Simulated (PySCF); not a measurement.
**C3H4F4O (2,2,3,3-tetrafluoro-1-propanol): levels of theory compared**

Aim: a comparison of 6 runs (B3LYP/6-31G*, BHLYP/6-31G*, BLYP/6-31G*, M06-L/6-31G*, r2SCAN/6-31G*, revPBE/6-31G*) of C3H4F4O (2,2,3,3-tetrafluoro-1-propanol). The job is set up through a Python script.

The calculation is run with PySCF 2.14.0.

## (1) The molecule

C3H4F4O: 12 atoms, total charge 0, spin state singlet. SMILES: `OCC(F)(F)C(F)F`. Geometry: relaxed at PBE0-D4/def2-TZVP. This is one conformer, not always the lowest.

Bond lengths: O1–C2 1.401 Å, C2–C3 1.515 Å, C3–F4 1.348 Å, C3–F5 1.362 Å, C3–C6 1.530 Å, C6–F7 1.351 Å, C6–F8 1.345 Å, O1–H9 0.962 Å, C2–H10 1.097 Å, C2–H11 1.090 Å, C6–H12 1.093 Å. Some angles: O1–C2–C3 111.4°, C2–C3–F4 109.5°, C2–C3–F5 109.0°, C2–C3–C6 113.9°, F4–C3–F5 107.7°, F4–C3–C6 109.5°, F5–C3–C6 107.0°, C3–C6–F7 108.8°, C3–C6–F8 109.8°, F7–C6–F8 108.4°.

## (2) The energy at B3LYP/6-31G(d) (spherical functions) (run 1)

The input, job.py:

```python
from pyscf import gto, dft

system = gto.Mole()
system.atom = '''
O      0.414606     3.293301    -1.293064
C      1.795391     1.072665    -0.878005
C      0.434354    -0.682985     0.929008
F      1.878407    -2.734925     1.370410
F      0.088704     0.530276     3.173455
C     -2.175547    -1.519793     0.009335
F     -1.905468    -2.771019    -2.198923
F     -3.217599    -3.100474     1.704155
H      0.414285     4.265395     0.242150
H      3.678673     1.424135    -0.087778
H      2.014599     0.120640    -2.692331
H     -3.420404     0.102782    -0.278451
'''
system.verbose = 3
system.max_memory = 1860
system.unit = 'bohr'
system.charge = 0
system.basis = '6-31g*'
system.build()

myscf = dft.RKS(system)
myscf.xc = 'b3lyp'
myscf.grids.level = 5
myscf.conv_tol = 1e-10
myscf.kernel()
if not myscf.converged:
    myscf = myscf.newton().run(myscf.mo_coeff, myscf.mo_occ)

e_tot = myscf.e_tot
print('Final energy', e_tot)
```

Run with:

```console
OMP_NUM_THREADS=1 python job.py
```

What it wrote:

```text
converged SCF energy = -591.280845771619
Final energy -591.2808457716194
```

Wall time 53 s (1 thread of Arm Neoverse V1, shared host); peak memory 0.69 GiB.

## (3) A single-point energy at BHLYP/6-31G(d) (spherical functions) (run 2)

The input, mol.xyz:

```xyz
12

O      0.219400     1.742740    -0.684260
C      0.950080     0.567630    -0.464620
C      0.229850    -0.361420     0.491610
F      0.994010    -1.447260     0.725190
F      0.046940     0.280610     1.679320
C     -1.151250    -0.804240     0.004940
F     -1.008330    -1.466360    -1.163620
F     -1.702680    -1.640700     0.901800
H      0.219230     2.257150     0.128140
H      1.946670     0.753620    -0.046450
H      1.066080     0.063840    -1.424720
H     -1.810000     0.054390    -0.147350
```

The input, calc.py:

```python
from pyscf import gto, dft

mol = gto.M(
    atom='mol.xyz',
    max_memory=1860,
    spin=0,
    charge=0,
    basis='6-31g*',
    verbose=4,
)

mf = dft.RKS(mol, xc='bhandhlyp')
mf.grids.level = 5
mf.conv_tol = 1e-10
mf.kernel()
if not mf.converged:
    mf = mf.newton().run(mf.mo_coeff, mf.mo_occ)

etot = mf.e_tot
print('Final energy', etot)
```

Run with:

```console
OMP_NUM_THREADS=1 python calc.py
```

What it wrote:

```text
PySCF version 2.14.0

[... 82 lines left out ...]
converged SCF energy = -591.039815664308
Final energy -591.0398156643082
```

Wall time 52 s (1 thread of Arm Neoverse V1, shared host); peak memory 0.69 GiB.

Runs 3 to 5 aren't shown in full; the table further down has their settings and results.

## (4) The energy at revPBE/6-31G(d) (spherical functions) (run 6)

The input, calc.py:

```python
# 2,2,3,3-tetrafluoro-1-propanol
from pyscf import gto, dft

mol = gto.Mole()
mol.atom = '''
O      0.219400     1.742740    -0.684260
C      0.950080     0.567630    -0.464620
C      0.229850    -0.361420     0.491610
F      0.994010    -1.447260     0.725190
F      0.046940     0.280610     1.679320
C     -1.151250    -0.804240     0.004940
F     -1.008330    -1.466360    -1.163620
F     -1.702680    -1.640700     0.901800
H      0.219230     2.257150     0.128140
H      1.946670     0.753620    -0.046450
H      1.066080     0.063840    -1.424720
H     -1.810000     0.054390    -0.147350
'''
mol.basis = '6-31g*'
mol.verbose = 3
mol.spin = 0
mol.max_memory = 1860
mol.build()

mf = dft.RKS(mol, xc='revpbe')
mf.conv_tol = 1e-10
mf.grids.level = 5
mf.kernel()
if not mf.converged:
    mf = mf.newton().run(mf.mo_coeff, mf.mo_occ)

etot = mf.e_tot
print('E(%s) = %.9f' % ('REVPBE', etot))
```

Run with:

```console
OMP_NUM_THREADS=1 python calc.py
```

What it wrote:

```text
converged SCF energy = -591.084681882997
E(REVPBE) = -591.084681883
```

Wall time 55 s (1 thread of Arm Neoverse V1, shared host); peak memory 0.69 GiB.

## (5) Overview of the runs

| run | level | energy (Eh) | dipole moment (D) | HOMO energy (eV) | LUMO energy (eV) | wall time |
| --- | --- | --- | --- | --- | --- | --- |
| 1 | B3LYP/6-31G* (spherical functions) | -591.280846 | 2.03 | -8.01 | 1.57 | 53 s |
| 2 | BHLYP/6-31G* (spherical functions) | -591.039816 | 2.20 | -10.10 | 2.87 | 52 s |
| 3 | BLYP/6-31G* (spherical functions) | -591.171534 | 1.87 | -6.32 | 0.91 | 55 s |
| 4 | M06-L/6-31G* (spherical functions) | -591.217468 | 2.02 | -6.97 | 1.42 | 1.8 min |
| 5 | r2SCAN/6-31G* (spherical functions) | -591.019607 | 2.01 | -6.95 | 1.30 | 1.8 min |
| 6 | revPBE/6-31G* (spherical functions) | -591.084682 | 1.86 | -6.38 | 0.98 | 55 s |

## (6) Summary of results

| quantity | value |
| --- | --- |
| run 6: total energy | -591.08468 Eh |
| run 6: dipole moment | 1.86 D |
| run 6: HOMO energy | -6.38 eV |
| run 6: LUMO energy | 0.98 eV |
| run 6: HOMO–LUMO gap | 7.36 eV |

The dipole moment (its size) runs from 1.86 D (revPBE/6-31G*) to 2.20 D (BHLYP/6-31G*). The HOMO–LUMO gap runs from 7.23 eV (BLYP/6-31G*) to 12.98 eV (BHLYP/6-31G*). Totals of different functionals can't be ranked against each other. All runs together took 7.2 min, the longest 1.8 min.
